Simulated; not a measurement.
# Cs2Sb: a trial structure relaxed

The task: take a trial cell of Cs2Sb to zero force and stress.

Method: DFT PBE, scalar-relativistic, plane waves, PAW.

## (1) Starting point

The structure is hexagonal, space group P6/mmm (No. 191). Conventional cell: a = 4.884 Å, b = 4.884 Å, c = 5.275 Å, α = 90.00°, β = 90.00°, γ = 120.00°. Around Cs (site symmetry -6m2) lie 3 Cs at 2.82 Å. Sb (site symmetry 6/mmm) has 12 Cs at 3.86 Å as nearest neighbours.

As a file:

```
CELL_PARAMETERS angstrom
4.88436 0.00000 0.00000
-2.44218 4.22998 0.00000
0.00000 0.00000 5.27511
ATOMIC_POSITIONS crystal
Cs 0.33333 0.66667 0.50000
Cs 0.66667 0.33333 0.50000
Sb 0.00000 0.00000 0.00000
```

Recipe of the guess: species swapped into a database cell of AgB2 (P6/mmm, No. 191), with Sb on the Ag sites and Cs on the B sites. Lengths come from tabulated atomic sizes and are only a guess.

## (2) The guess as it stands, on a coarse mesh

Input file input.yaml:

```yaml
crystal:
  lattice:
    - [4.88435912, 0.0, 0.0]
    - [-2.44217956, 4.22997908, 0.0]
    - [0.0, 0.0, 5.27510794]
  atoms:
    - { symbol: Cs, position: [0.33333333, 0.66666667, 0.5] }
    - { symbol: Cs, position: [0.66666667, 0.33333333, 0.5] }
    - { symbol: Sb, position: [0.0, 0.0, 0.0] }
basis:
  ecutwfc: 420
kpoints:
  mp_grid: { grid: [6, 6, 4] }
hamiltonian:
  xc: pbe
scf:
  occupations: { method: gaussian, width: 0.1 }
  lower_state_search: "off"
output:
  forces: true
  stress: true
  eigenvalues: true
```

On the command line:

```
> dft run input.yaml --threads 1 --pin off --max-ram 2560MiB --backend cpu --events-out ev --progress --plain --runs-dir out
```

Standard output, shortened:

```text
[...]
SCF converged after 8 iterations
Free energy (F): -17822.953119 eV
[...]
E sigma→0 (E₀):  -17822.946843 eV
Entropy (-TS):   -0.012553 eV (-4.184 meV/atom)
Fermi energy:    8.218880 eV
[...]
--- Forces (eV/Å), atoms counted from 1 ---
  atom   1  Cs     0.00000000     0.00000000     0.00000000
  atom   2  Cs    -0.00000000    -0.00000000    -0.00000000
  atom   3  Sb    -0.00000000    -0.00000000     0.00000000
[...]
--- Stress (GPa, compression-positive) ---
       24.697869      -0.000000       0.000000
       -0.000000      24.697869      -0.000000
        0.000000      -0.000000      -2.405408
  P = ⅓ Tr σ = 15.6634 GPa (156.634 kbar)
--- Band table (eV; the first three rows and the last of 21) ---
  k-point 0: bands = ["-19.4430", "-19.4430", "-19.4136", "-19.4136", "-19.3948", "-15.7177", "-12.8685", "-3.6928", "-3.6928", "-2.0803", "0.2718", "0.3308", "0.5186", "0.5186", "8.6597", "9.1069", "9.1069", "9.7033", "11.5584", "11.5584", "11.7962"]
[...]
```

It took 3.1 s on 1 thread of Intel Xeon Platinum 8488C (Sapphire Rapids), shared host; peak memory 0.45 GiB.

The probe gives pressure 15.7 GPa, largest force 0.00 eV/Å, gap on this mesh none (metal). A cheap, loose relaxation comes first.

## (3) Coarse relaxation

Changes to input.yaml since step 2:

```diff
@@ -22 +22,6 @@
   eigenvalues: true
+relax:
+  adjacent_minimum: "off"
+  f_tol: 0.04
+  max_steps: 70
+  cell: { stress_tol: 0.4 }
```

On the command line:

```
> dft run input.yaml --threads 1 --pin off --max-ram 2560MiB --backend cpu --events-out ev --progress --plain --runs-dir out
```

Standard output:

```text
Warning: RAYON_NUM_THREADS=1 ignored (pool sized by the plan → 1); use --threads N
Engine: dft, x86_64-unknown-linux-gnu
Pseudopotentials: kind: paw
Pseudopotential: Cs, paw, valence charge 9, recommended cutoff 420 eV (normal), Cs.paw
Pseudopotential: Sb, paw, valence charge 15, recommended cutoff 420 eV (normal), Sb.paw
Functional definition: PBE
  parameter kappa = 0.804
  parameter beta = 0.06672455060314922
  exchange = pbe_x(kappa = kappa, mu = beta*pi^2/3)
  correlation = pbe_c(beta = beta)
Crystal: 3 atoms, lattice volume = 108.988 Å³
Basis set: ecut = 420 eV, 2123 PW (Γ), exchange–correlation on 72×72×72 points (8 copies of the dense FFT grid, shifted against one another)
Bands: 21, of which v1, the nominal top of the filled ones, is band 17 counted from 1 (16 counted from 0)
Symmetry: 24 space group operations
Space group: P6/mmm (ITA 191), of the structure as read, at distance tolerance 4.8e-5 Å
k-points: 21 of 144
Non-local potential: Cs, projectors of the file, l = 0: 3, l = 1: 2, l = 2: 2, l = 3: 2
Non-local potential: Sb, projectors of the file, l = 0: 2, l = 1: 2, l = 2: 2, l = 3: 2
PAW form: soft (Blöchl's): semilocal exchange-correlation on the pseudo side does not see the compensation charge
PAW one-centre angular grid: Cs, 194 points (default); XC on 64 Gauss nodes
PAW one-centre angular grid: Sb, 590 points (default); XC on 64 Gauss nodes
Initial density: superposition of atomic densities (neutral atoms: chi_scale 0, normalization atom), corrected by the library's trained network
Initial wavefunctions: pseudopotential atomic-orbital guess
Functional: x = pbe(κ = 0.804, μ = 0.2195149727645171), c = pbe(β = 0.06672455060314922)
SCF iter   1: F=—  HF=-17823.015989 eV  |F-HF|=—  |Δ(HF+E_count)|=         —  Δρ=7.69e-3  dr2=1.79e-1  ethr=1.77e-3  ⟨swp⟩=10.0  Hψ=2723  notcnv=0
preconditioner: auto → Kerker (q_TF=auto, 2.236 Å⁻¹)  [metal: Δε(μ)=0.070 eV  Ē_g=10.047 eV  σ=0.100 eV  W_gap=0.34  n_scr=20 (ndim 8)  ℏωp=15.5 eV  f_vac=0.000  D(μ)=2.33/eV (n_scr^D=20)]
SCF iter   2: F=—  HF=-17822.985255 eV  |F-HF|=—  |Δ(HF+E_count)|=   3.07e-2  Δρ=5.13e-3  dr2=9.52e-2  ethr=5.43e-4  ⟨swp⟩=1.2  Hψ=615  notcnv=0  defer=1
SCF iter   3: F=—  HF=-17822.954173 eV  |F-HF|=—  |Δ(HF+E_count)|=   3.11e-2  Δρ=1.46e-3  dr2=8.58e-3  ethr=2.88e-4  ⟨swp⟩=2.1  Hψ=631  notcnv=0  defer=1
SCF iter   4: F=—  HF=-17822.953080 eV  |F-HF|=—  |Δ(HF+E_count)|=   1.09e-3  Δρ=5.09e-4  dr2=7.50e-4  ethr=2.60e-5  ⟨swp⟩=2.3  Hψ=653  notcnv=0  defer=1
SCF iter   5: F=—  HF=-17822.953118 eV  |F-HF|=—  |Δ(HF+E_count)|=   3.80e-5  Δρ=1.69e-4  dr2=6.14e-5  ethr=2.27e-6  ⟨swp⟩=2.6  Hψ=722  notcnv=0  defer=1
SCF iter   6: F=—  HF=-17822.953118 eV  |F-HF|=—  |Δ(HF+E_count)|=   4.03e-9  Δρ=7.16e-5  dr2=8.14e-6  ethr=1.86e-7  ⟨swp⟩=2.0  Hψ=789  notcnv=0  defer=5
SCF iter   7: F=—  HF=-17822.953119 eV  |F-HF|=—  |Δ(HF+E_count)|=   1.03e-6  Δρ=2.09e-5  dr2=8.50e-7  ethr=2.47e-8  ⟨swp⟩=2.0  Hψ=776  notcnv=0  defer=5
SCF iter   8: F=-17822.953119 eV  HF=-17822.953119 eV  |F-HF|=3.81e-8  |Δ(HF+E_count)|=   2.45e-7  Δρ=5.61e-6  dr2=4.74e-8  ethr=3.03e-10  ⟨swp⟩=5.1  Hψ=2258  notcnv=0
SCF 1 converged in 8 iterations: F = -17822.953119 eV  dr2 = 4.74e-8
relax step   1: F+E_penalty+E_count = -17822.95311936 eV  Δ(F+E_penalty+E_count) = +0.000e0 eV  max|allowed force component| = 1.850e-17 eV/Å  Δτ_max = 0.0000 Å  P = +15.663 GPa  Ω = 108.988 Å³  (8 SCF iters, dr2 threshold 1.00e-7 eV, accepted)
Crystal: 3 atoms, lattice volume = 118.989 Å³
Basis set: ecut = 420 eV, 2363 PW (Γ), exchange–correlation on 72×72×72 points (8 copies of the dense FFT grid, shifted against one another)
Initial density: handed on by an earlier stage of this run
Initial wavefunctions: those handed on with the density
iter 1 solved again at ethr=2.71e-4 eV; its pass at ethr=3.10e-3 eV (dr2=8.93e-2 eV) is discarded
SCF iter   1: F=—  HF=-17824.337165 eV  |F-HF|=—  |Δ(HF+E_count)|=         —  Δρ=4.59e-3  dr2=9.15e-2  ethr=2.71e-4  ⟨swp⟩=1.1  Hψ=2979  notcnv=0
preconditioner: auto → Kerker (q_TF=auto, 2.203 Å⁻¹)  [metal: Δε(μ)=0.101 eV  Ē_g=9.942 eV  σ=0.100 eV  W_gap=0.44  n_scr=20 (ndim 8)  ℏωp=14.8 eV  f_vac=0.000  D(μ)=3.30/eV (n_scr^D=20)]
SCF iter   2: F=—  HF=-17824.318568 eV  |F-HF|=—  |Δ(HF+E_count)|=   1.86e-2  Δρ=2.90e-3  dr2=4.05e-2  ethr=2.71e-4  ⟨swp⟩=1.2  Hψ=445  notcnv=0
SCF iter   3: F=—  HF=-17824.304940 eV  |F-HF|=—  |Δ(HF+E_count)|=   1.36e-2  Δρ=7.05e-4  dr2=1.64e-3  ethr=1.23e-4  ⟨swp⟩=2.0  Hψ=573  notcnv=0
SCF iter   4: F=—  HF=-17824.304734 eV  |F-HF|=—  |Δ(HF+E_count)|=   2.06e-4  Δρ=3.30e-4  dr2=3.72e-4  ethr=4.96e-6  ⟨swp⟩=2.4  Hψ=778  notcnv=0
SCF iter   5: F=—  HF=-17824.304685 eV  |F-HF|=—  |Δ(HF+E_count)|=   4.91e-5  Δρ=9.15e-5  dr2=2.50e-5  ethr=1.13e-6  ⟨swp⟩=2.5  Hψ=720  notcnv=0
SCF iter   6: F=—  HF=-17824.304680 eV  |F-HF|=—  |Δ(HF+E_count)|=   4.22e-6  Δρ=3.79e-5  dr2=4.36e-6  ethr=7.56e-8  ⟨swp⟩=2.2  Hψ=637  notcnv=0
SCF iter   7: F=-17824.304683 eV  HF=-17824.304683 eV  |F-HF|=3.54e-8  |Δ(HF+E_count)|=   2.36e-6  Δρ=1.09e-5  dr2=2.71e-7  ethr=9.09e-10  ⟨swp⟩=6.0  Hψ=2375  notcnv=0
SCF 2 converged in 7 iterations: F = -17824.304683 eV  dr2 = 2.71e-7
relax step   2: F+E_penalty+E_count = -17824.30468286 eV  Δ(F+E_penalty+E_count) = -1.352e0 eV  max|allowed force component| = 2.159e-17 eV/Å  Δτ_max = 0.0000 Å  P = +9.206 GPa  Ω = 118.989 Å³  energy of the carried Pulay correction = -5.356e-4 eV  (7 SCF iters, dr2 threshold 3.00e-7 eV, accepted)
Crystal: 3 atoms, lattice volume = 128.209 Å³
Basis set: ecut = 420 eV, 2507 PW (Γ), exchange–correlation on 72×72×72 points (8 copies of the dense FFT grid, shifted against one another)
iter 1 solved again at ethr=2.41e-4 eV; its pass at ethr=3.10e-3 eV (dr2=7.94e-2 eV) is discarded
SCF iter   1: F=—  HF=-17825.206709 eV  |F-HF|=—  |Δ(HF+E_count)|=         —  Δρ=4.78e-3  dr2=8.04e-2  ethr=2.41e-4  ⟨swp⟩=1.0  Hψ=3065  notcnv=0
preconditioner: auto → Kerker (q_TF=auto, 2.176 Å⁻¹)  [metal: Δε(μ)=0.086 eV  Ē_g=9.874 eV  σ=0.100 eV  W_gap=0.45  n_scr=20 (ndim 8)  ℏωp=14.3 eV  f_vac=0.000  D(μ)=3.42/eV (n_scr^D=20)]
SCF iter   2: F=—  HF=-17825.191066 eV  |F-HF|=—  |Δ(HF+E_count)|=   1.56e-2  Δρ=2.89e-3  dr2=3.40e-2  ethr=2.41e-4  ⟨swp⟩=1.2  Hψ=445  notcnv=0
SCF iter   3: F=—  HF=-17825.179996 eV  |F-HF|=—  |Δ(HF+E_count)|=   1.11e-2  Δρ=6.18e-4  dr2=1.52e-3  ethr=1.03e-4  ⟨swp⟩=2.0  Hψ=520  notcnv=0
SCF iter   4: F=—  HF=-17825.179747 eV  |F-HF|=—  |Δ(HF+E_count)|=   2.49e-4  Δρ=3.01e-4  dr2=3.26e-4  ethr=4.62e-6  ⟨swp⟩=2.7  Hψ=781  notcnv=0
SCF iter   5: F=—  HF=-17825.179706 eV  |F-HF|=—  |Δ(HF+E_count)|=   4.13e-5  Δρ=8.54e-5  dr2=2.29e-5  ethr=9.87e-7  ⟨swp⟩=2.6  Hψ=773  notcnv=0
SCF iter   6: F=—  HF=-17825.179703 eV  |F-HF|=—  |Δ(HF+E_count)|=   3.18e-6  Δρ=3.54e-5  dr2=4.14e-6  ethr=6.93e-8  ⟨swp⟩=2.1  Hψ=616  notcnv=0
SCF iter   7: F=-17825.179706 eV  HF=-17825.179706 eV  |F-HF|=5.87e-8  |Δ(HF+E_count)|=   3.15e-6  Δρ=1.04e-5  dr2=2.38e-7  ethr=9.09e-10  ⟨swp⟩=5.9  Hψ=2324  notcnv=0
SCF 3 converged in 7 iterations: F = -17825.179706 eV  dr2 = 2.38e-7
relax step   3: F+E_penalty+E_count = -17825.17970608 eV  Δ(F+E_penalty+E_count) = -8.750e-1 eV  max|allowed force component| = 1.018e-16 eV/Å  Δτ_max = 0.0000 Å  P = +5.179 GPa  Ω = 128.209 Å³  energy of the carried Pulay correction = -9.942e-4 eV  (7 SCF iters, dr2 threshold 3.00e-7 eV, accepted)
[... from here on, the SCF cycles and remarks between the steps are left out ...]
relax step   4: F+E_penalty+E_count = -17825.77575039 eV  Δ(F+E_penalty+E_count) = -5.960e-1 eV  max|allowed force component| = 3.412e-17 eV/Å  Δτ_max = 0.0000 Å  P = +2.727 GPa  Ω = 135.220 Å³  energy of the carried Pulay correction = -1.329e-3 eV  (8 SCF iters, dr2 threshold 3.00e-7 eV, accepted)
relax step   5: F+E_penalty+E_count = -17826.18437261 eV  Δ(F+E_penalty+E_count) = -4.086e-1 eV  max|allowed force component| = 2.891e-18 eV/Å  Δτ_max = 0.0000 Å  P = +1.061 GPa  Ω = 138.425 Å³  energy of the carried Pulay correction = -1.490e-3 eV  (7 SCF iters, dr2 threshold 3.00e-7 eV, accepted)
relax step   6: F+E_penalty+E_count = -17826.36812466 eV  Δ(F+E_penalty+E_count) = -1.838e-1 eV  max|allowed force component| = 1.190e-17 eV/Å  Δτ_max = 0.0000 Å  P = +0.092 GPa  Ω = 137.801 Å³  energy of the carried Pulay correction = -1.483e-3 eV  (6 SCF iters, dr2 threshold 3.00e-7 eV, accepted)
relax step   7: F+E_penalty+E_count = -17826.46100657 eV  Δ(F+E_penalty+E_count) = -9.288e-2 eV  max|allowed force component| = 2.024e-17 eV/Å  Δτ_max = 0.0000 Å  P = -0.382 GPa  Ω = 134.056 Å³  energy of the carried Pulay correction = -1.336e-3 eV  (6 SCF iters, dr2 threshold 3.00e-7 eV, accepted)
relax step   8: F+E_penalty+E_count = -17826.48716780 eV  Δ(F+E_penalty+E_count) = -2.616e-2 eV  max|allowed force component| = 2.891e-17 eV/Å  Δτ_max = 0.0000 Å  P = -0.501 GPa  Ω = 128.557 Å³  energy of the carried Pulay correction = -1.102e-3 eV  (7 SCF iters, dr2 threshold 3.00e-7 eV, accepted)
relax step   9: F+E_penalty+E_count = -17826.49161644 eV  Δ(F+E_penalty+E_count) = -4.449e-3 eV  max|allowed force component| = 3.084e-17 eV/Å  Δτ_max = 0.0000 Å  P = +0.127 GPa  Ω = 126.901 Å³  energy of the carried Pulay correction = -1.022e-3 eV  (5 SCF iters, dr2 threshold 3.00e-7 eV, accepted)
relax step  10: F+E_penalty+E_count = -17826.62454674 eV  Δ(F+E_penalty+E_count) = -1.329e-1 eV  max|allowed force component| = 3.585e-17 eV/Å  Δτ_max = 0.0000 Å  P = +1.588 GPa  Ω = 126.901 Å³  stress off target by 2.34e0 GPa  SCF on the basis re-selected at this cell (its energy is not comparable with the rows above)  (6 SCF iters)
relax step  11: F+E_penalty+E_count = -17826.68354896 eV  Δ(F+E_penalty+E_count) = -5.900e-2 eV  max|allowed force component| = 3.412e-17 eV/Å  Δτ_max = 0.0000 Å  P = +0.746 GPa  Ω = 131.915 Å³  energy of the carried Pulay correction = -2.515e-4 eV  (6 SCF iters, dr2 threshold 3.00e-7 eV, accepted)
relax step  12: F+E_penalty+E_count = -17826.70273157 eV  Δ(F+E_penalty+E_count) = -1.918e-2 eV  max|allowed force component| = 3.412e-17 eV/Å  Δτ_max = 0.0000 Å  P = +0.123 GPa  Ω = 136.707 Å³  energy of the carried Pulay correction = -5.589e-4 eV  (6 SCF iters, dr2 threshold 3.00e-7 eV, accepted)
iter 1 solved again at ethr=3.04e-6 eV; its pass at ethr=3.10e-3 eV (dr2=1.00e-3 eV) is discarded
SCF iter   1: F=—  HF=-17826.703111 eV  |F-HF|=—  |Δ(HF+E_count)|=         —  Δρ=2.93e-5  dr2=1.42e-7  ethr=3.04e-6  ⟨swp⟩=3.2  Hψ=3421  notcnv=0
eigensolver tolerance schedule: the retry pair's looser diagonalisation over-reported the residual by 7089.06 of it (diagonalisation noise at an unbounded share of the residual, at the tolerance the schedule requests for it); recorded, not acted on — ethr = c·dr2/N_el stays at c = 1.0e-1
preconditioner: auto → Kerker (q_TF=auto, 2.153 Å⁻¹)  [metal: Δε(μ)=0.019 eV  Ē_g=9.712 eV  σ=0.100 eV  W_gap=0.11  n_scr=26 (ndim 8)  ℏωp=13.8 eV  f_vac=0.000  D(μ)=6.63/eV (n_scr^D=56)]
SCF iter   2: F=—  HF=-17826.703089 eV  |F-HF|=—  |Δ(HF+E_count)|=   2.15e-5  Δρ=1.49e-5  dr2=4.06e-8  ethr=4.29e-10  ⟨swp⟩=3.2  Hψ=1005  notcnv=0
SCF iter   3: F=—  HF=-17826.703090 eV  |F-HF|=—  |Δ(HF+E_count)|=   4.33e-7  Δρ=2.66e-6  dr2=5.70e-9  ethr=1.23e-10  ⟨swp⟩=2.0  Hψ=731  notcnv=0
SCF iter   4: F=-17826.703090 eV  HF=-17826.703090 eV  |F-HF|=9.09e-11  |Δ(HF+E_count)|=   1.39e-8  Δρ=5.32e-7  dr2=1.21e-9  ethr=5.82e-12  ⟨swp⟩=6.3  Hψ=1751  notcnv=0
SCF 13 converged in 4 iterations: F = -17826.703090 eV  dr2 = 1.21e-9
relax step  13: F+E_penalty+E_count = -17826.70308972 eV  Δ(F+E_penalty+E_count) = -3.582e-4 eV  max|allowed force component| = 3.412e-17 eV/Å  Δτ_max = 0.0000 Å  P = +0.118 GPa  Ω = 136.707 Å³  stress off target by 1.54e-1 GPa  SCF on the basis re-selected at this cell (its energy is not comparable with the rows above)  (4 SCF iters)
basis re-selected at this cell: Δ(F+E_penalty+E_count) = -3.582e-4 eV, ΔP = -0.006 GPa vs the last step (what re-selecting the basis moved, of the pressure what is left beyond the Pulay correction that the steps carried, after the strain that the cell walked since its last selection, with what the two solves' SCF thresholds leave and, on support functions, any second-order correction that the steps lacked; it is no measure of the basis error at this ecutwfc). This SCF's stress stands 1.54e-1 GPa from its target on what of the cell is left free (relax.cell.stress_tol is 4.00e-1 GPa) and its largest allowed force component is 3.41e-17 eV/Å (relax.f_tol is 4.00e-2 eV/Å): within both
SCF converged after 4 iterations
Free energy (F): -17826.703090 eV
Harris-Foulkes:  -17826.703090 eV  (|F-HF|=9.09e-11)
Internal energy: -17826.669926 eV  (E = F + TS)
E sigma→0 (E₀):  -17826.686508 eV
Entropy (-TS):   -0.033164 eV (-11.055 meV/atom)
Fermi energy:    6.220497 eV
--- Per-component energies (eV) ---
  E_band       = -289.575199
  E_kinetic    = 492.025994
  E_local      = -2410.858266  (includes V_loc(G=0)·N_el)
  E_nonlocal   = 422.509033
  E_hartree    = 1046.453814
  E_xc         = -487.153639
  E_vxc        = -349.402495  (∫ρ·V_xc dr)
  E_paw        = -14709.200086  (= ΣΔE_a)
  E_vpaw       = -536.757791  (= ΣTr[D̂ρ^β])
  E_aug_tail   = -0.000004  (compensation charges beyond the density's cutoff)
  E_ewald      = -2180.446772
  E_smearing   = -0.033164  (= −TS)
  E_closure    = -0.000000  (closes the sum)
  Σ components = -17826.703090   (vs F -17826.703090, Δ=0.00e0)
--- Forces (eV/Å), atoms counted from 1 ---
  atom   1  Cs    -0.00000000    -0.00000000    -0.00000000
  atom   2  Cs     0.00000000     0.00000000     0.00000000
  atom   3  Sb     0.00000000     0.00000000     0.00000000
  max |Σ_I F_I| component: 6.94e-18 eV/Å
--- Stress (GPa, compression-positive) ---
        0.154466       0.000000       0.000000
        0.000000       0.154466      -0.000000
        0.000000      -0.000000       0.044865
  P = ⅓ Tr σ = 0.1179 GPa (1.179 kbar)
--- Band table (eV; the first three rows and the last of 21) ---
  k-point 0: bands = ["-21.3188", "-21.2742", "-21.2742", "-21.1470", "-21.1470", "-16.5346", "-16.1882", "-3.8510", "-3.8510", "-2.7991", "-2.6880", "-2.6880", "-2.4643", "-1.5657", "5.6959", "5.6959", "7.4417", "8.6688", "9.1523", "9.5259", "10.6560"]
  k-point 1: bands = ["-21.3126", "-21.2758", "-21.2758", "-21.1468", "-21.1468", "-16.4769", "-16.1355", "-3.7615", "-3.7615", "-3.5022", "-3.0176", "-2.6094", "-2.6094", "-1.1305", "5.9315", "5.9315", "6.0625", "8.8130", "8.8130", "9.0316", "10.4816"]
  k-point 2: bands = ["-21.3064", "-21.2774", "-21.2774", "-21.1467", "-21.1467", "-16.4176", "-16.0815", "-4.0646", "-3.6681", "-3.6681", "-3.5033", "-2.5278", "-2.5278", "-0.6431", "4.5324", "6.2060", "6.2060", "7.8120", "7.8120", "9.8349", "9.8349"]
  k-point 20: bands = ["-21.3064", "-21.2774", "-21.2774", "-21.1467", "-21.1467", "-16.2537", "-16.2537", "-3.8514", "-3.7673", "-3.7673", "-3.1094", "-3.1094", "-2.2941", "-0.8261", "4.8086", "6.0276", "6.0276", "8.0398", "10.0906", "10.0906", "10.2822"]
--- Relaxed structure (11 steps of the walk, 11 accepted, 2 SCFs on fresh bases) ---
  F+E_penalty+E_count = -17826.70308972 eV   max|allowed force component| = 3.412e-17 eV/Å   (the final SCF, on the basis selected at the relaxed cell)
  cell:  # Å, volume = 136.7069 Å³
    - [6.334323276251038, -1.412818144930003e-32, -2.6257966548280874e-34]
    - [-3.167161638125519, 5.485684873016474, -1.3468144626232555e-33]
    - [9.445312650412905e-50, -2.1268953266398693e-33, 3.9342255695008492]
  atoms:
    - { symbol: Cs, position: [0.3333333333333333, 0.6666666666666666, 0.5] }
    - { symbol: Cs, position: [0.6666666666666665, 0.3333333333333333, 0.5] }
    - { symbol: Sb, position: [-1.3325995177197235e-34, -1.4987117621700941e-34, -2.0283207327415013e-36] }
```

Wall time 40 s (1 thread of Intel Xeon Platinum 8488C (Sapphire Rapids), shared host); peak memory 0.46 GiB.

Relaxation path:

| step | E - E(step 1) (eV/cell) | largest force component (eV/Å) | pressure (GPa) | volume (Å³) |
| --- | --- | --- | --- | --- |
| 1 | 0.0000 | 0.0000 | 15.66 | 108.99 |
| 2 | -1.3516 | 0.0000 | 9.21 | 118.99 |
| 3 | -2.2266 | 0.0000 | 5.18 | 128.21 |
| 4 | -2.8226 | 0.0000 | 2.73 | 135.22 |
| 5 | -3.2313 | 0.0000 | 1.06 | 138.43 |
| 6 | -3.4150 | 0.0000 | 0.09 | 137.80 |
| 7 | -3.5079 | 0.0000 | -0.38 | 134.06 |
| 8 | -3.5340 | 0.0000 | -0.50 | 128.56 |
| 9 | -3.5385 | 0.0000 | 0.13 | 126.90 |
| 10 | -3.6714 | 0.0000 | 1.59 | 126.90 |
| 11 | -3.7304 | 0.0000 | 0.75 | 131.92 |
| 12 | -3.7496 | 0.0000 | 0.12 | 136.71 |
| 13 | -3.7500 | 0.0000 | 0.12 | 136.71 |

Step 1 is the start. Steps 10, 13 each repeat the geometry before them on a plane-wave basis chosen anew, so the energy can jump there without any move.

|  | before | after | change |
| --- | --- | --- | --- |
| a (Å) | 4.884 | 6.334 | +29.7 % |
| b (Å) | 4.884 | 6.334 | +29.7 % |
| c (Å) | 5.275 | 3.934 | -25.4 % |
| volume (Å³/atom) | 36.33 | 45.57 | +25.4 % |
| shortest distance (Å) | 2.820 | 3.657 | +29.7 % |
| space group (0.01 Å) | P6/mmm | P6/mmm | same |

Forces and stress were held to the start's 24 operations: a distortion of lower symmetry was not tested.

(Part 1 of 2 ends here.)
